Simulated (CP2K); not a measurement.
**MNDOD run of SiNHCl2F (SMILES [NH][Si](F)(Cl)Cl)**

What is the vertical ionisation energy of SiNHCl2F at MNDOD? 

Program for the calculation: CP2K 2026.2.

3 further runs of the same task are left out: 1 that didn't finish, 2 set aside as unsound or not needed.

**1. The system as given**

The species is SiNHCl2F (6 atoms), meant as a doublet with charge 0. As SMILES, `[NH][Si](F)(Cl)Cl`. Geometry: relaxed at PBE0-D4/def2-TZVP. This is one conformer, not always the lowest.

Bond lengths: N1–Si2 1.723 Å, Si2–F3 1.584 Å, Si2–Cl4 2.019 Å, Si2–Cl5 2.020 Å, N1–H6 1.022 Å. Angles: N1–Si2–F3 114.8°, N1–Si2–Cl4 107.8°, N1–Si2–Cl5 107.5°, F3–Si2–Cl4 107.6°, F3–Si2–Cl5 107.7°, Cl4–Si2–Cl5 111.7°, Si2–N1–H6 115.7°.

**2. Energy and gradient at MNDOD**

calc.inp reads:

```
&GLOBAL
  PROJECT_NAME calc
  RUN_TYPE ENERGY_FORCE
  PRINT_LEVEL MEDIUM
&END GLOBAL

&FORCE_EVAL
  METHOD QUICKSTEP
  &DFT
    CHARGE 0
    MULTIPLICITY 2
    LSD T
    &QS
      METHOD MNDOD
      EPS_DEFAULT 1.0E-10
      &SE
        &COULOMB
          CUTOFF [angstrom] 50
          RC_RANGE [angstrom] 0
        &END COULOMB
        &EXCHANGE
          CUTOFF [angstrom] 50
          RC_RANGE [angstrom] 0
        &END EXCHANGE
      &END SE
    &END QS
    &POISSON
      PERIODIC NONE
      POISSON_SOLVER ANALYTIC
    &END POISSON
    &SCF
      SCF_GUESS ATOMIC
      EPS_SCF 1.0E-07
      MAX_SCF 40
      &OT ON
        MINIMIZER DIIS
        PRECONDITIONER FULL_SINGLE_INVERSE
      &END OT
      &OUTER_SCF
        EPS_SCF 1.0E-07
        MAX_SCF 5
      &END OUTER_SCF
    &END SCF
    &PRINT
      &MOMENTS
        PERIODIC F
        REFERENCE COM
        MAX_MOMENT 1
      &END MOMENTS
      &MO_CUBES
        NLUMO 5
        NHOMO -1
        WRITE_CUBE F
      &END MO_CUBES
      &HIRSHFELD OFF
      &END HIRSHFELD
    &END PRINT
  &END DFT
  &SUBSYS
    &CELL
      ABC [angstrom] 18.8 18.7 19.5
      PERIODIC NONE
    &END CELL
    &COORD
      N     -0.415400     0.453200     1.234200
      Si     0.030600    -0.084600    -0.340700
      F      1.321500    -1.001100    -0.388300
      Cl    -1.507900    -1.160600    -1.083100
      Cl     0.401800     1.555400    -1.459300
      H      0.211400     0.173700     1.991100
    &END COORD
    &TOPOLOGY
      &CENTER_COORDINATES
      &END CENTER_COORDINATES
    &END TOPOLOGY
  &END SUBSYS
  &PRINT
    &FORCES ON
    &END FORCES
  &END PRINT
&END FORCE_EVAL
```

The run is started by

```
OMP_NUM_THREADS=1 cp2k.psmp -i calc.inp -o calc.out
```

The log of the run:

```text
CP2K| version string:                                       CP2K version 2026.2
[...]
 GLOBAL| Method name                                                        CP2K
[...]
 GLOBAL| Run type                                                   ENERGY_FORCE
[...]
                             - Atoms:                                          6
[...]
                             - Spherical basis functions:                     36
[...]
 Number of electrons:                                                         16
[...]
     1 OT DIIS     0.80E-01    0.0     0.11308264       -43.9551711810 -4.40E+01
[...]
    26 OT DIIS     0.80E-01    0.0     0.00000007       -48.5092513048 -1.42E-11
  *** SCF run converged in    26 steps ***
  Core-core repulsion energy [eV]:                           2037.31823599230756
  Core Hamiltonian energy [eV]:                             -2213.59637742615769
  Two-electron integral energy [eV]:                        -2287.45143283285142
  Electronic energy [eV]:                                   -3357.32209384258340
  Total energy [eV]:                                        -1320.00385785027584
  Atomic reference energy [eV]:                              1314.75823770577358
  Heat of formation [kcal/mol]:                              -120.96688383445056
[...]
 SE_DIPOLE| Moment [Debye]         -0.69466183       0.31119579      -0.78303302
 SE_DIPOLE| Derivative [a.u.]       0.00000000       0.00000000       0.00000000
 *** WARNING in qs_scf_post_se.F:140 :: Printing of MO cube files not ***
 *** implemented for Semi-Empirical method.                           ***
 ENERGY| Total FORCE_EVAL ( QS ) energy [hartree]            -48.509251304846231
 FORCES| Atomic forces [hartree/bohr]
 FORCES|   Atom     x               y               z               |f|
 FORCES|      1 -7.30810400E-04  9.15246240E-03  5.41151895E-02   5.48885725E-02
 FORCES|      2 -6.61596288E-02  4.23967923E-02 -2.90820151E-02   8.37875175E-02
 FORCES|      3  9.19752403E-02 -6.53733742E-02 -3.61353054E-03   1.12898984E-01
 FORCES|      4 -1.62962695E-02 -9.77364151E-03 -7.04745205E-03   2.02671914E-02
 FORCES|      5  2.51851243E-03  1.69407578E-02 -1.08060822E-02   2.02510146E-02
 FORCES|      6 -1.13070440E-02  6.65700323E-03 -3.56610957E-03   1.35971348E-02
 FORCES| Sum     5.82867088E-16  1.24900090E-16 -4.16333634E-17
 FORCES| Total atomic force                                       5.97551179E-16
[...]
```

Wall time 0.93 s (1 thread of Arm Neoverse V2, shared host).

**3. The singlet cation at the same level**

mol.inp reads:

```
&GLOBAL
  PROJECT mol
  RUN_TYPE ENERGY_FORCE
  PRINT_LEVEL MEDIUM
&END GLOBAL

&FORCE_EVAL
  METHOD QS
  &DFT
    CHARGE 1
    &QS
      METHOD MNDOD
      EPS_DEFAULT 1.0E-10
      &SE
        &COULOMB
          CUTOFF [angstrom] 50
          RC_RANGE [angstrom] 0
        &END COULOMB
        &EXCHANGE
          CUTOFF [angstrom] 50
          RC_RANGE [angstrom] 0
        &END EXCHANGE
      &END SE
    &END QS
    &POISSON
      PERIODIC NONE
      POISSON_SOLVER ANALYTIC
    &END POISSON
    &SCF
      SCF_GUESS ATOMIC
      EPS_SCF 1.0E-07
      MAX_SCF 30
      &OT
        MINIMIZER DIIS
        PRECONDITIONER FULL_SINGLE_INVERSE
      &END OT
      &OUTER_SCF
        EPS_SCF 1.0E-07
        MAX_SCF 8
      &END OUTER_SCF
    &END SCF
    &PRINT
      &MOMENTS
        PERIODIC F
        REFERENCE COM
        MAX_MOMENT 1
      &END MOMENTS
      &MO_CUBES
        NLUMO 5
        NHOMO -1
        WRITE_CUBE F
      &END MO_CUBES
      &HIRSHFELD OFF
      &END HIRSHFELD
    &END PRINT
  &END DFT
  &SUBSYS
    &CELL
      ABC 18.8 18.7 19.5
      PERIODIC NONE
    &END CELL
    &COORD
      N     -0.415400     0.453200     1.234200
      Si     0.030600    -0.084600    -0.340700
      F      1.321500    -1.001100    -0.388300
      Cl    -1.507900    -1.160600    -1.083100
      Cl     0.401800     1.555400    -1.459300
      H      0.211400     0.173700     1.991100
    &END COORD
    &TOPOLOGY
      &CENTER_COORDINATES
      &END CENTER_COORDINATES
    &END TOPOLOGY
  &END SUBSYS
  &PRINT
    &FORCES ON
    &END FORCES
  &END PRINT
&END FORCE_EVAL
```

The run is started by

```
OMP_NUM_THREADS=1 cp2k.psmp mol.inp > mol.out
```

The log of the run:

```text
CP2K| version string:                                       CP2K version 2026.2
[...]
 GLOBAL| Method name                                                        CP2K
[...]
 GLOBAL| Run type                                                   ENERGY_FORCE
[...]
                             - Atoms:                                          6
[...]
                             - Spherical basis functions:                     36
[...]
 Number of electrons:                                                         30
[...]
     1 OT DIIS     0.80E-01    0.0     0.23448107       -43.6784099926 -4.37E+01
[...]
     4 OT DIIS     0.80E-01    0.0     0.00000008       -48.0596136940 -2.05E-12
  *** SCF run converged in     4 steps ***
  Core-core repulsion energy [eV]:                           2037.31823599230756
  Core Hamiltonian energy [eV]:                             -2151.46816283868338
  Two-electron integral energy [eV]:                        -2387.23733875747803
  Electronic energy [eV]:                                   -3345.08683221742240
  Total energy [eV]:                                        -1307.76859622511483
  Atomic reference energy [eV]:                              1314.75823770577358
  Heat of formation [kcal/mol]:                               161.18497446321115
[...]
 SE_DIPOLE| Moment [Debye]          0.55375540      -1.15266510      -3.81607169
 SE_DIPOLE| Derivative [a.u.]       0.00000000       0.00000000       0.00000000
 *** WARNING in qs_scf_post_se.F:140 :: Printing of MO cube files not ***
 *** implemented for Semi-Empirical method.                           ***
 ENERGY| Total FORCE_EVAL ( QS ) energy [hartree]            -48.059613693997456
 FORCES| Atomic forces [hartree/bohr]
 FORCES|   Atom     x               y               z               |f|
 FORCES|      1 -9.30319930E-03  1.83505034E-02  6.32947494E-02   6.65546076E-02
 FORCES|      2 -5.59844265E-02  2.44425597E-02 -9.12876445E-02   1.09841380E-01
 FORCES|      3  8.32835920E-02 -5.78829447E-02  3.92101624E-03   1.01498603E-01
 FORCES|      4 -9.54830643E-03 -2.65079898E-03  7.65266477E-03   1.25203901E-02
 FORCES|      5 -1.32707697E-04  1.15324103E-02  6.33037324E-03   1.31562808E-02
 FORCES|      6 -8.31495209E-03  6.20827027E-03  1.00888408E-02   1.44729319E-02
 FORCES| Sum     0.00000000E+00  7.21644966E-16 -2.91433544E-16
 FORCES| Total atomic force                                       7.78270498E-16
[...]
```

Wall time 0.58 s (1 thread of Arm Neoverse V2, shared host).

**4. Results**

At MNDOD:

| quantity | value |
| --- | --- |
| doublet SiNHCl2F: total energy | -48.50925 Eh |
| doublet SiNHCl2F: dipole moment | 1.09 D |
| doublet SiNHCl2F: heat of formation at this unrelaxed shape | -121.0 kcal/mol |
| doublet SiNHCl2F: largest force on an atom | 5.805 eV/Å |
| singlet cation: total energy | -48.05961 Eh |
| singlet cation: heat of formation at this unrelaxed shape | 161.2 kcal/mol |
| singlet cation: largest force on an atom | 5.648 eV/Å |
| vertical ionisation energy (to the singlet cation) | 12.235 eV |

What this shows: The vertical ionisation energy comes to 12.24 eV (1181 kJ/mol). The largest force (doublet SiNHCl2F) is 5.81 eV/Å: the shape isn't a stationary point for this species at this level. Only the singlet of the ionised species was computed; a triplet could lie lower.
